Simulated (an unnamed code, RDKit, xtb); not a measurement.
# Isomers of CH10N2OSi3, a sample narrowed down, part 2 of 2

A sample of isomers of CH10N2OSi3 is drawn. Aim: find which of them has the lowest free energy at 298.15 K, then its properties. The sample is small against all isomers, and the most stable one of this formula need not be in it.

xtb, the unnamed code and PySCF; isolated molecules. Earlier steps stand in the parts before.

## Step 9: Last filter: a higher level

Each finalist gets a single point at CCSD(T)/def2-SVP + MP2/def2-TZVPP - MP2/def2-SVP.

c485d, CCSD(T)/def2-SVP:

The input, input.yaml:

```yaml
crystal:
  periodic: [false, false, false]
  atoms:
    - {symbol: C, position_ang: [-1.013548, 1.686710, 0.326983]}
    - {symbol: N, position_ang: [-2.019239, -1.167368, 0.062212]}
    - {symbol: "N", position_ang: [0.006480, -2.559638, 1.204708]}
    - {symbol: O, position_ang: [-2.258056, -3.994927, 0.243734]}
    - {symbol: Si, position_ang: [-0.759488, -0.031988, -0.391890]}
    - {symbol: Si, position_ang: [-1.717915, -2.606300, 0.988961]}
    - {symbol: Si, position_ang: [1.001721, -1.263537, 0.570247]}
    - {symbol: H, position_ang: [-0.184956, 2.355764, 0.041213]}
    - {symbol: H, position_ang: [-1.948216, 2.139362, -0.044181]}
    - {symbol: H, position_ang: [-1.064166, 1.651727, 1.426723]}
    - {symbol: H, position_ang: [-0.656819, 0.109290, -1.883372]}
    - {symbol: H, position_ang: [-2.981505, -0.986184, -0.218995]}
    - {symbol: H, position_ang: [-2.465384, -2.655106, 2.270914]}
    - {symbol: H, position_ang: [-1.881007, -4.164517, -0.628887]}
    - {symbol: H, position_ang: [0.433339, -3.301456, 1.756407]}
    - {symbol: H, position_ang: [2.043226, -1.750627, -0.393737]}
    - {symbol: H, position_ang: [1.747164, -0.528898, 1.646347]}
basis:
  gaussian:
    orbitals: def2-SVP
correlation:
  method: ccsd_t
  frozen_orbitals: {O: 1, H: 0, C: 1, Si: 5, "N": 1}
```

On the command line:

```
dft run input.yaml --threads 4 --pin off --max-ram 7830MiB --events-out events.jsonl --progress --plain --runs-dir runs
```

Standard output, cut to the lines that bear on the results:

```text
Warning: RAYON_NUM_THREADS=4 ignored (pool sized by the plan → 4); use --threads N
Functional definition: HF
  name "HF"
[...]
1579 factors; integrals over basis functions are off by at most 1.3e-3 eV
[...]
mean field -29768.76943455 eV, -1093.9820987230 hartree, gradient 2.0e-6 eV, S^2 0.000000; 0 other end points of the search recorded, 0 dependent functions left out
19 core orbitals not correlated: weight in the atoms' cores, before any rotation towards them, 1.000 or more for the frozen orbitals, at most 0.000 for the correlated occupied ones
reference -29768.76943455 eV, -1093.9820987230 hartree; 21, 21 occupied and 120, 120 virtual orbitals, 1579 factors
second order -25.74278580 eV of doubles, -0.00000000 eV of singles
cycle   1  -26.89311067 eV  change    -1.2e0 eV  update   1.2e-1
[...]
cycle   8  -27.75425277 eV  change    4.4e-5 eV  update   5.1e-5
perturbative correction -0.77596373 eV, -0.0285161411 hartree
Total energy: -29797.29965105 eV, -1095.0305648409 hartree
```

Wall time 39 s (4 threads of Arm Neoverse V1, shared host); peak memory 1.5 GiB.

## Step 10: c485d at MP2/def2-TZVPP

Changes to input.yaml since step 9:

```diff
@@ -4,4 +4,4 @@
     - {symbol: C, position_ang: [-1.013548, 1.686710, 0.326983]}
-    - {symbol: N, position_ang: [-2.019239, -1.167368, 0.062212]}
-    - {symbol: "N", position_ang: [0.006480, -2.559638, 1.204708]}
+    - {symbol: "N", position_ang: [-2.019239, -1.167368, 0.062212]}
+    - {symbol: N, position_ang: [0.006480, -2.559638, 1.204708]}
     - {symbol: O, position_ang: [-2.258056, -3.994927, 0.243734]}
@@ -22,5 +22,5 @@
   gaussian:
-    orbitals: def2-SVP
+    orbitals: def2-TZVPP
 correlation:
-  method: ccsd_t
+  method: mp2
   frozen_orbitals: {O: 1, H: 0, C: 1, Si: 5, "N": 1}
```

On the command line:

```
dft run input.yaml --threads 4 --pin off --max-ram 7830MiB --events-out events.jsonl --progress --plain --runs-dir runs
```

Standard output:

```text
Warning: RAYON_NUM_THREADS=4 ignored (pool sized by the plan → 4); use --threads N
[... 2 set-up lines as earlier in the session ...]
  exchange = exact_x
  correlation = 0
2269 factors; integrals over basis functions are off by at most 1.2e-3 eV
mean field evaluation 1: about -29776.7060 eV, gradient 6.0e1 eV
mean field evaluation 2: about -29777.0984 eV, gradient 6.1e1 eV
mean field evaluation 4: about -29784.8790 eV, gradient 5.0e0 eV
mean field evaluation 8: about -29784.9954 eV, gradient 2.9e-1 eV
mean field evaluation 16: about -29784.9959 eV, gradient 1.6e-6 eV
mean field -29784.99585153 eV, -1094.5784085484 hartree, gradient 1.6e-6 eV, S^2 0.000000; 0 other end points of the search recorded, 0 dependent functions left out
19 core orbitals not correlated: weight in the atoms' cores, before any rotation towards them, 1.000 or more for the frozen orbitals, at most 0.000 for the correlated occupied ones
reference -29784.99585153 eV, -1094.5784085484 hartree; 21, 21 occupied and 350, 350 virtual orbitals, 2269 factors
second order -32.46325907 eV of doubles, -0.00000000 eV of singles
Total energy: -29817.45911060 eV, -1095.7714113149 hartree
```

Run time: 13 s. Hardware: 4 threads of Arm Neoverse V1, shared host; peak memory 1.6 GiB.

## Step 11: c540d at CCSD(T)/def2-SVP

The input, input.yaml:

```yaml
crystal:
  periodic: [false, false, false]
  atoms:
    - {symbol: C, position_ang: [-2.177096, -0.923372, 2.206043]}
    - {symbol: N, position_ang: [-2.021811, 0.569115, -0.433181]}
    - {symbol: "N", position_ang: [0.581611, 0.220025, -1.102971]}
    - {symbol: O, position_ang: [-1.408592, -0.746748, -2.884044]}
    - {symbol: Si, position_ang: [-1.432286, 0.494226, 1.218986]}
    - {symbol: Si, position_ang: [-0.982278, 0.464332, -1.822156]}
    - {symbol: Si, position_ang: [0.830542, 0.211550, 0.632206]}
    - {symbol: H, position_ang: [-1.973194, -1.893684, 1.726225]}
    - {symbol: H, position_ang: [-1.758128, -0.950115, 3.225685]}
    - {symbol: H, position_ang: [-3.270251, -0.811716, 2.300356]}
    - {symbol: H, position_ang: [-1.715145, 1.763765, 1.968096]}
    - {symbol: H, position_ang: [-3.006503, 0.767900, -0.602960]}
    - {symbol: H, position_ang: [-1.054435, 1.658799, -2.700878]}
    - {symbol: H, position_ang: [-1.422423, -1.635577, -2.507291]}
    - {symbol: H, position_ang: [1.378226, 0.118200, -1.729031]}
    - {symbol: H, position_ang: [1.758894, 1.294582, 1.094934]}
    - {symbol: H, position_ang: [1.426511, -1.078227, 1.119081]}
basis:
  gaussian: {orbitals: def2-SVP}
correlation: {method: ccsd_t, frozen_orbitals: {O: 1, H: 0, C: 1, Si: 5, "N": 1}}
```

On the command line:

```
dft run input.yaml --threads 4 --pin off --max-ram 7830MiB --events-out events.jsonl --progress --plain --runs-dir runs
```

Standard output, cut to the lines that bear on the results:

```text
Warning: RAYON_NUM_THREADS=4 ignored (pool sized by the plan → 4); use --threads N
[... 2 set-up lines as earlier in the session ...]
[...]
1579 factors; integrals over basis functions are off by at most 1.3e-3 eV
[...]
mean field -29768.76451194 eV, -1093.9819178206 hartree, gradient 2.1e-6 eV, S^2 0.000000; 0 other end points of the search recorded, 0 dependent functions left out
19 core orbitals not correlated: weight in the atoms' cores, before any rotation towards them, 1.000 or more for the frozen orbitals, at most 0.000 for the correlated occupied ones
reference -29768.76451194 eV, -1093.9819178206 hartree; 21, 21 occupied and 120, 120 virtual orbitals, 1579 factors
second order -25.74271278 eV of doubles, -0.00000000 eV of singles
cycle   1  -26.89324118 eV  change    -1.2e0 eV  update   1.2e-1
[...]
cycle   8  -27.75447550 eV  change    4.4e-5 eV  update   5.0e-5
perturbative correction -0.77595915 eV, -0.0285159730 hartree
Total energy: -29797.29494660 eV, -1095.0303919557 hartree
```

Run time: 39 s. Hardware: 4 threads of Arm Neoverse V1, shared host; peak memory 1.5 GiB.

## Step 12: The ranking

Energies in kcal/mol from c485d; G adds the thermal terms to the CCSD(T)/def2-SVP + MP2/def2-TZVPP - MP2/def2-SVP energy. The columns left of the relaxed level are at the tight-binding geometries.

| label | SMILES | spin | GFN2-xTB | HF/STO-3G | r2SCAN-D4/def2-SVP | r2SCAN-D4/def2-SVP, relaxed | HF/def2-SVP | MP2/def2-SVP | CCSD(T)/def2-SVP + MP2/def2-TZVPP - MP2/def2-SVP | G | share at equilibrium | T1 |
| --- | --- | --- | --- | --- | --- | --- | --- | --- | --- | --- | --- | --- |
| c485d | C[Si@@H]1N[Si@@H](O)N[SiH2]1 | singlet | 0.0 | 0.0 | 0.0 | 0.0 | 0.0 | 0.0 | 0.0 | 0.0 | 54.9 % | 0.012 |
| c540d | C[Si@@H]1N[Si@H](O)N[SiH2]1 | singlet | 0.1 | 0.3 | 0.4 | 0.1 | 0.1 | 0.1 | 0.1 | 0.1 | 45.1 % | 0.012 |
| c515a | CN1[SiH2][SiH2]O[Si@@H]1N | singlet | -18.1 | 13.5 | 11.7 | 9.8 | 8.0 | 8.9 | 10.9 | 10.6 | < 0.1 % | 0.012 |

Lowest found: c485d, `C[Si@@H]1N[Si@@H](O)N[SiH2]1`, a singlet. Some bond lengths: C1–Si5 1.880 Å, N2–Si5 1.756 Å, N2–Si6 1.738 Å, N3–Si6 1.738 Å, O4–Si6 1.666 Å, N3–Si7 1.753 Å, Si5–Si7 2.355 Å, C1–H8 1.103 Å, C1–H9 1.103 Å, C1–H10 1.101 Å, Si5–H11 1.502 Å, N2–H12 1.019 Å, Si6–H13 1.485 Å, O4–H14 0.966 Å, N3–H15 1.018 Å, Si7–H16 1.500 Å. Some angles: C1–Si5–N2 113.3°, C1–Si5–Si7 115.0°, N2–Si5–Si7 95.3°, Si5–N2–Si6 123.3°, N2–Si6–N3 102.5°, N2–Si6–O4 113.3°, N3–Si6–O4 113.5°, Si6–N3–Si7 122.6°, N3–Si7–Si5 96.3°, C1–Si5–H11 107.6°.

```xyz
17

C    -1.0135    1.6867    0.3270
N    -2.0192   -1.1674    0.0622
N     0.0065   -2.5596    1.2047
O    -2.2581   -3.9949    0.2437
Si   -0.7595   -0.0320   -0.3919
Si   -1.7179   -2.6063    0.9890
Si    1.0017   -1.2635    0.5702
H    -0.1850    2.3558    0.0412
H    -1.9482    2.1394   -0.0442
H    -1.0642    1.6517    1.4267
H    -0.6568    0.1093   -1.8834
H    -2.9815   -0.9862   -0.2190
H    -2.4654   -2.6551    2.2709
H    -1.8810   -4.1645   -0.6289
H     0.4333   -3.3015    1.7564
H     2.0432   -1.7506   -0.3937
H     1.7472   -0.5289    1.6463
```

## Step 13: Results

The summary covers parts 1 to 2.

| quantity | value |
| --- | --- |
| lowest structure found | C[Si@@H]1N[Si@@H](O)N[SiH2]1, singlet |
| next finalist | C[Si@@H]1N[Si@H](O)N[SiH2]1, singlet, 0.1 kcal/mol higher in G |
| share at equilibrium, among the finalists | 54.9 % |
| funnel | 52 starts, 45 minima at GFN2-xTB, 7 screening runs, 3 relaxed, 3 ranked |

`C[Si@@H]1N[Si@@H](O)N[SiH2]1` comes out lowest. The next finalist is drawn with the same bonds. At 0.1 kcal/mol the two aren't resolved. HF/STO-3G, r2SCAN-D4/def2-SVP, r2SCAN-D4/def2-SVP, relaxed, HF/def2-SVP and MP2/def2-SVP already put its bonding pattern lowest among the structures in one piece; GFN2-xTB favours the singlet CN1[SiH2][SiH2]O[Si@@H]1N (c515c, not a finalist). One minimum inside the window was never screened. Lowest found is not proven lowest: the search is finite, and each finalist counts with one conformer. Only 14 drawn patterns were tried, so whole families of isomers are missing, and the result ranks this sample alone.
